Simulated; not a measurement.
# CmAs (Fm-3m): band structure with r2SCAN

Aim: the band structure of CmAs with r2SCAN.

Program: an electronic-structure code. These are calculated values, not measurements. Logs are shortened: lines on timing, memory, paths and dates and some standing lists are left out, and cuts for length are marked.

## (1) The crystal as given

Symmetry: Fm-3m, No. 225, cubic system. The conventional cell has a = 5.901 Å, b = 5.901 Å, c = 5.901 Å, α = 90.00°, β = 90.00°, γ = 90.00°. Around Cm (site symmetry m-3m) lie 6 As at 2.95 Å. Around As (site symmetry m-3m) lie 6 Cm at 2.95 Å.

## (2) Band structure, r2SCAN, collinear spin, ferromagnetic start

Input file input.yaml:

```yaml
crystal:
  lattice:
    - [0.0, 2.9505, 2.9505]
    - [2.9505, 0.0, 2.9505]
    - [2.9505, 2.9505, 0.0]
  atoms:
    - { symbol: Cm, position: [0.5, 0.5, 0.5], spin: 7.0 }
    - { symbol: As, position: [0.0, 0.0, 0.0] }
hamiltonian:
  xc: r2scan
  pseudopotentials: { kind: paw }
magnetization:
  spin_polarized: true
kpoints:
  mp_grid: { grid: [6, 6, 6] }
  band_path:
    path:
      - [[0.0, 0.0, 0.0], [0.5, 0.0, 0.5], [0.5, 0.25, 0.75], [0.375, 0.375, 0.75], [0.0, 0.0, 0.0], [0.5, 0.5, 0.5], [0.625, 0.25, 0.625], [0.5, 0.25, 0.75], [0.5, 0.5, 0.5], [0.375, 0.375, 0.75]]
      - [[0.625, 0.25, 0.625], [0.5, 0.0, 0.5]]
    npoints: 14
scf:
  occupations: { method: fermi_dirac, width: 0.05 }
  n_extra_bands: 6
output:
  forces: true
  stress: true
  eigenvalues: true
  fatbands: true
```

Potentials or basis: built-in PAW.

On the command line:

```console
$ dft run input.yaml --threads 2 --pin off --max-ram 5632MiB --backend cpu --events-out ev --progress --plain --runs-dir out
```

The log of the run:

```text
Warning: the band count 23 (scf.n_extra_bands) hosts the net moment |M| = 7.0000 μB (N_el = 33) but caps the reachable moment at 2·n_bands − N_el = 13.0000 μB, below the 24 bands that the automatic rule leaves for it — a moment growing past the seed, or the majority channel's smearing tail, pins there with fewer empty majority states than that count leaves; raise or omit scf.n_extra_bands unless the cap is intended
Warning: RAYON_NUM_THREADS=2 ignored (pool sized by the plan → 2); use --threads N
Cm: projections on atomic orbitals take those of the free atom [Xe 4f14 5d10] 5f7 6s2 6p6 6d1 7s2, of charge +0.00 (hamiltonian.pseudopotentials.projection_atoms); the dataset's partial waves leave at most 1.5e-4 of an orbital's norm unspanned inside its sphere
scf.n_extra_bands = 6 over 17 filled bands (N_el = 33.0): the run solves 23 bands
Engine: dft, aarch64-unknown-linux-gnu
Pseudopotentials: kind: paw
Pseudopotential: Cm, paw, valence charge 18, recommended cutoff 500 eV (meta_gga), Cm.paw
Pseudopotential: As, paw, valence charge 15, recommended cutoff 500 eV (meta_gga), As.paw
Functional definition: r2SCAN
  parameter k0 = 0.174
  parameter k1 = 0.065
  parameter a1 = 4.9479
  exchange = r2scan_x(k0 = k0, k1 = k1, a1 = a1)
  correlation = r2scan_c
Crystal: 2 atoms, lattice volume = 51.371 Å³
Basis set: ecut = 500 eV, 1291 PW (Γ), exchange–correlation on 128×128×128 points (64 copies of the dense FFT grid, shifted against one another)
Bands: 23, of which v1, the nominal top of the filled ones, is band 17 counted from 1 (16 counted from 0)
Symmetry: 48 space group operations
Space group: Fm-3m (ITA 225), of the structure as read, at distance tolerance 3.7e-5 Å
Magnetic group: BNS 225.116 (UNI 1618), of the structure as read, at distance tolerance 3.7e-5 Å
k-points: 16 of 216
Non-local potential: Cm, projectors of the file, l = 0: 3, l = 1: 2, l = 2: 2, l = 3: 3
Non-local potential: As, projectors of the file, l = 0: 2, l = 1: 2, l = 2: 3, l = 3: 1
PAW form: soft (Blöchl's): semilocal exchange-correlation on the pseudo side does not see the compensation charge
PAW frozen core: Cm, regenerated for the run's functional (the file was generated under x = pbe(κ = 0.804, μ = 0.2195149727645171), c = pbe(β = 0.06672455060314922))
PAW frozen core: As, regenerated for the run's functional (the file was generated under x = pbe(κ = 0.804, μ = 0.2195149727645171), c = pbe(β = 0.06672455060314922))
PAW one-centre angular grid: Cm, 2702 points (default); XC on 160 Gauss nodes
PAW one-centre angular grid: As, 590 points (default); XC on 160 Gauss nodes
Initial density: superposition of atomic densities (chi_scale 0.1, normalization cell, long waves kept (reshape's long-wave potential 0.00 eV rms))
Starting moments: Σ|m| = 7 μB on 1 of 2 sites
Initial wavefunctions: pseudopotential atomic-orbital guess
Functional: x = r2scan, c = r2scan; τ floored in thin density (d = 2e-4 eV/Å³)
SCF iter   1: F=—  HF=-21067.210767 eV  |F-HF|=—  |Δ(HF+E_count)|=         —  Δρ=2.90e-2 (↑2.90e-2 ↓1.80e-2)  dr2=1.06e0  dr2_τ=8.48e-3  dr2_m=6.01e-2  M=6.970 μB ∫|m|=7.136 μB  β_m=1.00  ethr=3.10e-3  ⟨swp⟩=5.6  Hψ=2670  notcnv=0
Mixer restart at iter 1: flushing history
preconditioner: auto → Kerker (q_TF=auto, 2.534 Å⁻¹)  [metal: Δε(μ)=0.016 eV  Ē_g=11.504 eV  σ=0.050 eV  W_gap=0.08  n_scr=14 (ndim 8)  ℏωp=23.7 eV  f_vac=0.000  D(μ)=0.49/eV (n_scr^D=0)]
spin=Collinear: Kerker preconditioning applied to the charge; magnetization (m = ρ↑ − ρ↓) channel mixes plain (no charge-response kernel on spin).
SCF iter   2: F=—  HF=-21067.200752 eV  |F-HF|=—  |Δ(HF+E_count)|=   1.00e-2  Δρ=1.56e-2 (↑1.56e-2 ↓1.55e-2)  dr2=5.04e-1  dr2_τ=1.87e-3  dr2_m=3.52e-4  M=6.977 μB ∫|m|=7.187 μB  β_m=1.00  ethr=3.10e-3  ⟨swp⟩=2.4  Hψ=1352  notcnv=0  defer=26  κ⁻¹=1.0e0(r=1)
SCF iter   3: F=—  HF=-21067.167132 eV  |F-HF|=—  |Δ(HF+E_count)|=   3.36e-2  Δρ=8.32e-3 (↑8.32e-3 ↓8.21e-3)  dr2=1.03e-1  dr2_τ=7.94e-4  dr2_m=1.87e-3  M=6.994 μB ∫|m|=7.233 μB  β_m=1.00  ethr=1.53e-3  ⟨swp⟩=2.1  Hψ=1128  notcnv=0  defer=26  κ⁻¹=8.8e-2(r=2)
SCF iter   4: F=—  HF=-21067.167313 eV  |F-HF|=—  |Δ(HF+E_count)|=         —  Δρ=4.38e-3 (↑4.00e-3 ↓4.38e-3)  dr2=2.56e-2  dr2_τ=1.48e-4  dr2_m=1.52e-4  M=6.994 μB ∫|m|=7.238 μB  β_m=1.00  ethr=3.11e-4  ⟨swp⟩=3.1  Hψ=1554  notcnv=0  defer=26
Mixer restart at iter 4: flushing history
SCF iter   5: F=—  HF=-21067.178511 eV  |F-HF|=—  |Δ(HF+E_count)|=   1.12e-2  Δρ=3.43e-3 (↑3.17e-3 ↓3.43e-3)  dr2=1.72e-2  dr2_τ=7.40e-5  dr2_m=7.11e-5  M=6.995 μB ∫|m|=7.236 μB  β_m=1.00  ethr=7.77e-5  ⟨swp⟩=2.4  Hψ=1061  notcnv=0  defer=26  κ⁻¹=1.0e0(r=1)
SCF iter   6: F=—  HF=-21067.199792 eV  |F-HF|=—  |Δ(HF+E_count)|=   2.13e-2  Δρ=1.07e-3 (↑7.87e-4 ↓1.07e-3)  dr2=2.20e-3  dr2_τ=1.34e-5  dr2_m=6.79e-5  M=6.998 μB ∫|m|=7.238 μB  β_m=1.00  ethr=5.20e-5  ⟨swp⟩=2.5  Hψ=1399  notcnv=0  defer=26  κ⁻¹=6.7e-3(r=2)
SCF iter   7: F=—  HF=-21067.199845 eV  |F-HF|=—  |Δ(HF+E_count)|=   5.26e-5  Δρ=6.54e-4 (↑6.04e-4 ↓6.54e-4)  dr2=1.25e-3  dr2_τ=3.90e-6  dr2_m=1.26e-5  M=6.998 μB ∫|m|=7.243 μB  β_m=1.00  ethr=6.67e-6  ⟨swp⟩=2.2  Hψ=1146  notcnv=0  defer=27  κ⁻¹=2.9e-3(r=3)
SCF iter   8: F=—  HF=-21067.199881 eV  |F-HF|=—  |Δ(HF+E_count)|=   3.60e-5  Δρ=3.45e-4 (↑3.39e-4 ↓3.45e-4)  dr2=3.25e-4  dr2_τ=7.71e-7  dr2_m=1.63e-6  M=6.998 μB ∫|m|=7.247 μB  β_m=1.00  ethr=3.80e-6  ⟨swp⟩=2.0  Hψ=1170  notcnv=0  defer=28  κ⁻¹=1.5e-3(r=4)
SCF iter   9: F=—  HF=-21067.200155 eV  |F-HF|=—  |Δ(HF+E_count)|=   2.74e-4  Δρ=1.52e-4 (↑1.52e-4 ↓1.24e-4)  dr2=2.63e-5  dr2_τ=2.21e-7  dr2_m=1.81e-6  M=6.998 μB ∫|m|=7.246 μB  β_m=1.00  ethr=9.84e-7  ⟨swp⟩=2.4  Hψ=1128  notcnv=0  defer=28  κ⁻¹=2.0e-4(r=5)
SCF iter  10: F=—  HF=-21067.200226 eV  |F-HF|=—  |Δ(HF+E_count)|=   7.19e-5  Δρ=1.08e-4 (↑1.08e-4 ↓8.85e-5)  dr2=1.92e-5  dr2_τ=1.47e-7  dr2_m=6.63e-7  M=6.998 μB ∫|m|=7.245 μB  β_m=1.00  ethr=7.96e-8  ⟨swp⟩=2.3  Hψ=1077  notcnv=0  defer=28  κ⁻¹=8.2e-5(r=6)
SCF iter  11: F=—  HF=-21067.200253 eV  |F-HF|=—  |Δ(HF+E_count)|=   2.67e-5  Δρ=6.90e-5 (↑6.90e-5 ↓6.30e-5)  dr2=1.02e-5  dr2_τ=3.14e-8  dr2_m=1.27e-7  M=6.998 μB ∫|m|=7.245 μB  β_m=1.00  ethr=5.81e-8  ⟨swp⟩=1.6  Hψ=986  notcnv=0  defer=28  κ⁻¹=5.7e-5(r=7)
SCF iter  12: F=—  HF=-21067.200264 eV  |F-HF|=—  |Δ(HF+E_count)|=   1.05e-5  Δρ=3.42e-5 (↑3.42e-5 ↓2.84e-5)  dr2=1.42e-6  dr2_τ=1.53e-8  dr2_m=1.52e-8  M=6.998 μB ∫|m|=7.244 μB  β_m=1.00  ethr=3.11e-8  ⟨swp⟩=2.0  Hψ=1169  notcnv=0  defer=28  κ⁻¹=4.4e-6(r=8)
SCF iter  13: F=—  HF=-21067.200266 eV  |F-HF|=—  |Δ(HF+E_count)|=   2.70e-6  Δρ=2.07e-5 (↑2.07e-5 ↓1.93e-5)  dr2=4.89e-7  dr2_τ=7.32e-9  dr2_m=1.31e-8  M=6.998 μB ∫|m|=7.244 μB  β_m=1.00  ethr=4.31e-9  ⟨swp⟩=2.4  Hψ=1253  notcnv=0  defer=28  κ⁻¹=2.1e-6(r=8)
SCF iter  14: F=—  HF=-21067.200268 eV  |F-HF|=—  |Δ(HF+E_count)|=   1.92e-6  Δρ=4.11e-6 (↑3.92e-6 ↓4.11e-6)  dr2=1.86e-8  dr2_τ=6.48e-10  dr2_m=6.88e-10  M=6.998 μB ∫|m|=7.244 μB  β_m=1.00  ethr=1.48e-9  ⟨swp⟩=2.0  Hψ=1159  notcnv=0  defer=28  κ⁻¹=1.1e-5(r=8)
SCF iter  15: F=-21067.200268 eV  HF=-21067.200268 eV  |F-HF|=3.99e-8  |Δ(HF+E_count)|=   6.52e-9  Δρ=2.33e-6 (↑1.93e-6 ↓2.33e-6)  dr2=6.24e-9  dr2_τ=1.46e-10  dr2_m=1.48e-10  M=6.998 μB ∫|m|=7.244 μB  ethr=5.64e-11  ⟨swp⟩=4.7  Hψ=2848  notcnv=0
SCF 1 converged in 15 iterations: F = -21067.200268 eV  dr2 = 6.24e-9
the search or the solves at the SCF's close seem to have found levels that the self-consistency loop had missed (the run counts 1). By its estimate they hold under 1e-12 electrons; where the run keeps them, the occupations were computed again with them
this state was not tested for a lower state beside it, because the mixer in use, unlike msr1, does not test its closes by its own steps (another_mixer; see scf.mixing.algorithm and scf.lower_state_search)
NSCF: frozen V_eff on 142 k-points
SCF converged after 15 iterations
Magnetization: 6.9979 μB (19.9990 up, 13.0010 down)
Absolute magnetization: 7.2398 μB (∫|ρ↑−ρ↓|, with the PAW one-centre terms)
Spin contamination: 0.0482 ħ² per cell (⟨S²⟩ above its minimum at these occupations)
Per-site moments (μB) at R_I (Å): [(6.795040287625219, 1.2170812500000001), (-0.11560312638244234, 1.2170812500000001)]
Free energy (F): -21067.200268 eV
Harris-Foulkes:  -21067.200268 eV  (|F-HF|=3.99e-8)
Internal energy: -21067.197599 eV  (E = F + TS)
E sigma→0 (E₀):  -21067.198934 eV
Entropy (-TS):   -0.002669 eV (-1.334 meV/atom)
Fermi energy:    13.006199 eV
--- Per-component energies (eV) ---
  E_band       = -206.822114
  E_kinetic    = 460.439102
  E_local      = -3439.378053  (includes V_loc(G=0)·N_el)
  E_nonlocal   = 111.015718
  E_hartree    = 1600.748457
  E_xc         = -240.905224
  E_vxc        = -294.292849  (∫ρ·V_xc dr)
  E_paw        = -15769.386702  (= ΣΔE_a)
  E_vpaw       = -262.713477  (= ΣTr[D̂ρ^β])
  E_aug_tail   = -0.000006  (compensation charges beyond the density's cutoff)
  E_vtau       = 16.610156  (kinetic-family band-sum trace: ∫τ·v_τ [+ j·A + Jᵃ·Aᵃ] dr)
  E_ewald      = -3789.082151
  E_core_change = -0.648740  (= ΣΔE_core)
  E_smearing   = -0.002669  (= −TS)
  E_closure    = -0.000000  (closes the sum)
  Σ components = -21067.200268   (vs F -21067.200268, Δ=0.00e0)
--- Forces (eV/Å), atoms counted from 1 ---
  atom   1  Cm     0.00000000    -0.00000000     0.00000000
  atom   2  As    -0.00000000     0.00000000     0.00000000
  max |Σ_I F_I| component: 4.94e-29 eV/Å
--- Stress (GPa, compression-positive) ---
        1.532780       0.000000      -0.000000
        0.000000       1.532780      -0.000000
        0.000000       0.000000       1.532780
  P = ⅓ Tr σ = 1.5328 GPa (15.328 kbar)
--- Band table (eV; the first three rows and the last of 32) ---
  k-point 0 ↑: bands = ["-40.2386", "-22.0552", "-22.0552", "-22.0398", "-22.0398", "-22.0398", "-9.4308", "-9.4308", "-9.4308", "1.4465", "9.3339", "9.3339", "9.3339", "9.6441", "9.8303", "9.8303", "9.8303", "14.0521", "14.0521", "14.0521", "14.2810", "14.2810", "14.2810"]
  k-point 1 ↑: bands = ["-40.2371", "-22.0555", "-22.0555", "-22.0397", "-22.0396", "-22.0396", "-9.5182", "-9.4359", "-9.4359", "1.8226", "9.2207", "9.3850", "9.3850", "9.6657", "9.7858", "9.7858", "9.8321", "11.8739", "12.4882", "12.4882", "14.8865", "14.8865", "14.9423"]
  k-point 2 ↑: bands = ["-40.2340", "-22.0561", "-22.0561", "-22.0396", "-22.0393", "-22.0393", "-9.6848", "-9.4460", "-9.4460", "2.6929", "8.6999", "9.5518", "9.5518", "9.7074", "9.7139", "9.7139", "9.8359", "10.1922", "11.1367", "11.1367", "15.7385", "16.1775", "16.1775"]
  k-point 15 ↓: bands = ["-35.6912", "-22.0772", "-22.0759", "-22.0618", "-22.0609", "-22.0605", "-6.7197", "-6.6081", "-6.5753", "2.6344", "10.7288", "11.0487", "11.3968", "14.1895", "14.8036", "14.9514", "14.9976", "15.0449", "15.0936", "15.3493", "16.4536", "17.8945", "18.6650"]
```

Wall time 26 s (2 threads of Arm Neoverse N1, shared host); peak memory 0.55 GiB.

What came out:

* Free energy: -21067.2003 eV
* Pressure: 1.5 GPa
* Band gap on the k mesh: none (metal or under the smearing width)
* Net moment: 7.00 μB per cell
* Absolute moment: 7.24 μB per cell
* Site moments: Cm +6.80; As -0.12 μB

Levels at the corners of the path, in eV from the Fermi level:
Spin up:
```tsv
point	band 18	band 19	band 20	band 21	band 22	band 23
Γ	1.05	1.05	1.05	1.27	1.27	1.27
X	-2.39	-0.73	-0.12	-0.12	3.47	3.54
W	-2.28	-2.15	-2.15	3.07	3.07	3.67
K	-2.59	-2.33	-1.33	1.32	4.54	4.72
Γ	1.05	1.05	1.05	1.27	1.27	1.27
L	-3.15	-2.47	-2.47	4.19	4.19	4.33
U	-2.59	-2.33	-1.33	1.32	4.54	4.72
W	-2.28	-2.15	-2.15	3.07	3.07	3.67
L	-3.15	-2.47	-2.47	4.19	4.19	4.33
K	-2.59	-2.33	-1.33	1.32	4.54	4.72
U	-2.59	-2.33	-1.33	1.32	4.54	4.72
X	-2.39	-0.73	-0.12	-0.12	3.47	3.54
```
Spin down:
```csv
point,band 10,band 11,band 12,band 13,band 14,band 15,band 16,band 17
Γ,-11.53,-0.65,-0.65,-0.65,1.62,2.21,2.21,2.21
X,-10.67,-1.99,-0.95,-0.95,0.13,1.90,1.94,2.01
W,-10.26,-2.65,-1.85,-1.85,1.60,1.60,1.97,1.97
K,-10.30,-2.66,-1.96,-1.55,1.18,1.86,1.87,2.00
Γ,-11.53,-0.65,-0.65,-0.65,1.62,2.21,2.21,2.21
L,-9.66,-4.49,-2.18,-2.18,1.56,1.78,1.78,2.05
U,-10.30,-2.66,-1.96,-1.55,1.18,1.86,1.87,2.00
W,-10.26,-2.65,-1.85,-1.85,1.60,1.60,1.97,1.97
L,-9.66,-4.49,-2.18,-2.18,1.56,1.78,1.78,2.05
K,-10.30,-2.66,-1.96,-1.55,1.18,1.86,1.87,2.00
U,-10.30,-2.66,-1.96,-1.55,1.18,1.86,1.87,2.00
X,-10.67,-1.99,-0.95,-0.95,0.13,1.90,1.94,2.01
```

Caveat: the magnetic or orbital state may not be the lowest; spin-orbit coupling is left out, which moves the levels of the heavy elements; the PAW data sets come from PBE, with cores solved anew for the run's functional, which leaves a small shift of forces and pressure. The state reached can hang on the start; a lower one may exist.
